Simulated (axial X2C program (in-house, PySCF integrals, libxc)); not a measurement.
# CoB: EOM-EE-CCSD levels

Aim: EOM-EE-CCSD levels of CoB, with spin–orbit coupling in the Hamiltonian from the start.

Computed with an in-house X2C program for linear molecules on PySCF integrals. Level: two-component X2C with atomic mean-field terms, Co dyall-acv3z, B dyall-av3z.

All values are calculated.

### 1 Input

task.json

```json
{
 "zs": [
  27,
  5
 ],
 "q": 0,
 "bas": [
  "dyall-acv3z",
  "dyall-av3z"
 ],
 "r0": 1.96,
 "eom": "ee",
 "thr": -2.0,
 "nmax": 88
}
```

Keys: zs atomic numbers; q charge; bas basis sets; r0 starting distance in Å; eom kind of EOM run; thr threshold in hartree for freezing inner shells (an s shell follows its p shell); nmax most natural virtual spinors.

The run is started by

```sh
$ python soeom.py task.json out
```

Nuclei are Gaussian, cores are contracted, and the Gaunt term is on.

### 2 EOM-EE-CCSD at 1.665 Å

Reference: the closed shell CoB; 12 electrons correlated, 88 virtual spinors; roots sought by Ω: 0: 5, 1: 4, 2: 3, 3: 1.

Output:

```text
two-component X2C + atomic mean field  HF
basis functions 182  fitting functions 965  grid points 5072
iter        total energy     max residual
   1      -1415.760635841     1.43e-01
   2      -1415.780472188     2.38e-02
   3      -1415.712606727     1.07e-01
   4      -1415.790318355     1.47e-02
   5      -1415.792642100     3.00e-03
   6      -1415.794261733     3.71e-03
   7      -1415.795122842     3.89e-03
   8      -1415.794462018     3.94e-03
   9      -1415.791315737     4.93e-03
  10      -1415.793808187     5.38e-03
  11      -1415.793127751     5.21e-03
  12      -1415.791252901     4.09e-03
  13      -1415.790271814     3.11e-03
  14      -1415.790423745     2.61e-03
  15      -1415.789465406     2.03e-03
  16      -1415.786818430     4.61e-03
  17      -1415.786912879     3.70e-03
  18      -1415.786939575     4.36e-03
  19      -1415.786919574     5.25e-04
  20      -1415.786910520     2.35e-04
  21      -1415.786909749     1.90e-04
  22      -1415.786912546     3.30e-04
  23      -1415.760635841     2.28e-01
  24      -1415.780380306     3.08e-02
  25      -1415.788519565     6.22e-02
  26      -1415.792059167     1.87e-02
  27      -1415.793606578     9.07e-03
  28      -1415.796740100     9.65e-02
  29      -1415.800091567     5.02e-02
  30      -1415.803380058     2.98e-02
  31      -1415.808434214     7.53e-03
  32      -1415.812128357     9.07e-02
  33      -1415.822054584     9.97e-02
  34      -1415.846529007     1.33e-01
  35      -1415.857780662     8.35e-02
  36      -1415.863781838     2.62e-02
  37      -1415.865304959     1.57e-02
  38      -1415.866245782     3.90e-03
  39      -1415.866853313     3.79e-03
  40      -1415.867450569     6.00e-03
  41      -1415.868399936     7.18e-03
  42      -1415.869443850     5.86e-03
  43      -1415.870308486     2.70e-03
  44      -1415.870838798     1.59e-03
  45      -1415.870948832     1.39e-03
  46      -1415.870987999     7.87e-04
  47      -1415.870996253     4.82e-04
  48      -1415.870998360     1.53e-04
  49      -1415.870998841     3.88e-05
  50      -1415.870998939     2.23e-05
  51      -1415.870998949     4.35e-06
  52      -1415.870998951     8.34e-06
  53      -1415.870998951     8.18e-07
converged
one-electron -2047.63549067  Coulomb 651.66671642  exact exchange -62.41206639  xc functional 0.00000000  nuclear repulsion 42.90626034  atomic mean-field constant -0.39641866
correlated 12  virtual 292  natural virtual 88  E(MP2) -0.485737499  MP2 remainder -0.086184229
iter   CCSD correlation   residual
   1     -0.352949456   3.29e-01
   2     -0.386830878   2.49e-01
   3     -0.411229069   1.39e-01
   4     -0.424170688   1.16e-01
   5     -0.440211143   9.45e-02
   6     -0.453991368   7.08e-02
   7     -0.461038695   5.21e-02
   8     -0.468085369   3.99e-02
   9     -0.471571479   2.95e-02
  10     -0.472540774   2.00e-02
  11     -0.475121866   1.48e-02
  12     -0.474242402   1.18e-02
  13     -0.474962087   8.03e-03
  14     -0.474686416   5.89e-03
  15     -0.474790769   3.48e-03
  16     -0.474706611   2.49e-03
  17     -0.474750113   1.61e-03
  18     -0.474809939   1.15e-03
  19     -0.474839896   7.26e-04
  20     -0.474866955   4.84e-04
  21     -0.474863982   3.48e-04
  22     -0.474856051   2.46e-04
  23     -0.474842929   1.96e-04
  24     -0.474831055   1.50e-04
  25     -0.474821565   1.11e-04
  26     -0.474818476   8.15e-05
  27     -0.474817040   5.92e-05
  28     -0.474817511   4.51e-05
  29     -0.474817139   3.45e-05
  30     -0.474816664   2.58e-05
  31     -0.474815537   2.09e-05
  32     -0.474814388   1.65e-05
  33     -0.474813736   1.26e-05
  34     -0.474813190   9.65e-06
  35     -0.474813133   7.33e-06
  36     -0.474813119   5.35e-06
(T) -0.024072806  T1 0.3483  D1 0.7708  max T2 0.101
EOM-EE-CCSD roots
2*Omega      energy/Eh   energy/eV  one-particle weight
    0       0.03218098      0.8757      0.784
    0       0.04188476      1.1397      0.865  not converged
    0       0.04788596      1.3030      0.644  not converged
    0       0.05200543      1.4151      0.685  not converged
    0       0.05447791      1.4824      0.823  not converged
    2      -0.01888034     -0.5138      0.795
    2       0.03103977      0.8446      0.796
    2       0.04061158      1.1051      0.829  not converged
    2       0.04844234      1.3182      0.821  not converged
    4      -0.02031147     -0.5527      0.781
    4      -0.00981499     -0.2671      0.744
    4       0.04377956      1.1913      0.730  not converged
    6      -0.01874521     -0.5101      0.704
```

T1 in the output is the amplitude norm over the root of the electron number; divide by √2 for the Lee–Taylor value.

```csv
Ω,excitation (eV),hole,particle,singles weight
2,-0.553,"42% Co dδ, 35% B pπ, 13% Co pπ","46% B pσ, 30% Co sσ, 14% Co pσ",0.78
1,-0.514,"45% Co dδ, 31% B pπ, 12% Co pπ","44% B pσ, 31% Co sσ, 16% Co pσ",0.79
3,-0.510,99% Co dδ,"41% B pσ, 33% Co sσ, 17% Co pσ",0.70
2,-0.267,99% Co dδ,"41% B pσ, 32% Co sσ, 17% Co pσ",0.74
1,0.845,"67% Co dσ, 12% B sσ","50% B pσ, 29% Co sσ, 13% Co pσ",0.80
0⁻,0.876,"65% Co dσ, 12% B sσ, 8% Co dπ","50% B pσ, 29% Co sσ, 13% Co pσ",0.78
```

Wall time 2.5 min (1 thread of Arm Neoverse N1, shared host); peak memory 0.77 GiB.

### 3 Results

| quantity | value |
| --- | --- |
| lowest root at 1.665 Å | Ω = 2, -0.553 eV |
| next root led by one particle | Ω = 1, about 310 cm⁻¹ higher |
| T1 of the reference | 0.246 |

**Reading.** The lowest root lies 0.55 eV below the closed-shell reference. The closed-shell reference lies 1.23 eV above the lowest determinant found, so these energies count from an excited configuration. Errors of 0.1 to 0.3 eV are usual at this size, and roots led by higher excitations are left out, so the list is incomplete, and low states of that kind can be missing. T1 or the largest double amplitude of the reference is raised, which lowers the reliability.
